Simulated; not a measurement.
Task: an atomisation energy of C₂H₃F₂, SMILES [CH2]C(F)F, with the DFT code, driven from Python. Give the script and its output. Settings (for the species named): MP2, 6-31G* basis, multiplicity 2.

Contents of `c2h3f2.xyz`:
```text
7

C    -0.40020    0.71420   -0.02060
C     0.33830   -0.48910   -0.01570
F     0.45740   -0.93310    1.24240
F    -0.22640   -1.45360   -0.70340
H    -1.07330    0.97620   -0.90130
H    -0.39320    1.45630    0.80310
H     1.35870   -0.33890   -0.45030
```

The script, `tae_c2h3f2.py`:
```python
# -*- coding: utf-8 -*-
"""Atomisation energy of C2H3F2 at the given geometry."""

from collections import Counter

import dft as az


def energy(molecule, charge=0, unpaired=0):
    calc = molecule.calculation().basis(gaussian="6-31G*").correlation("MP2")
    if charge:
        calc = calc.charge(charge)
    if unpaired:
        calc = calc.spin("collinear", total=unpaired)
    return calc.run().report["free_energy_ev"]

geometry = az.Crystal.molecule_from_extxyz("c2h3f2.xyz")

# Hund ground states
unpaired = {"C": 2, "F": 1, "H": 1}
counts = Counter(site.symbol for site in geometry.cartesian_sites)
atom_energy = {s: energy(az.Crystal.molecule().atom(s, (0, 0, 0)), 0, unpaired[s]) for s in counts}
whole = energy(geometry, 0, 1)
for s, e in atom_energy.items():
    print(f"{s:2s} x{counts[s]}  {e:14.5f} eV")
print(f"C2H3F2: {whole:.5f} eV")
split = sum(counts[s] * e for s, e in atom_energy.items()) - whole
print(f"atomisation energy (no zero-point term): {23.060548 * split:.1f} kcal/mol, {split / sum(counts.values()):.3f} eV an atom")
```

Running `python tae_c2h3f2.py` prints:
```text
C  x2     -1026.76650 eV
F  x2     -2707.18652 eV
H  x3       -13.55761 eV
C2H3F2: -7533.90510 eV
atomisation energy (no zero-point term): 584.0 kcal/mol, 3.618 eV an atom
```

584.0 kcal/mol from the electronic energies, without the zero-point term.

What to keep in mind:
- Total energies depend on the basis set; only differences at equal settings carry meaning.
- The geometry is a force-field or estimated start, not a minimum of this method, and the basis set is short of its limit. All parts are taken at fixed geometry, without zero-point energy.
- In double-zeta sets correlated atomisation energies come out some 10 to 15 % low.
- Finished in 1 s on 1 thread of Arm Neoverse V2 (shared host), peak memory 0.18 GiB.
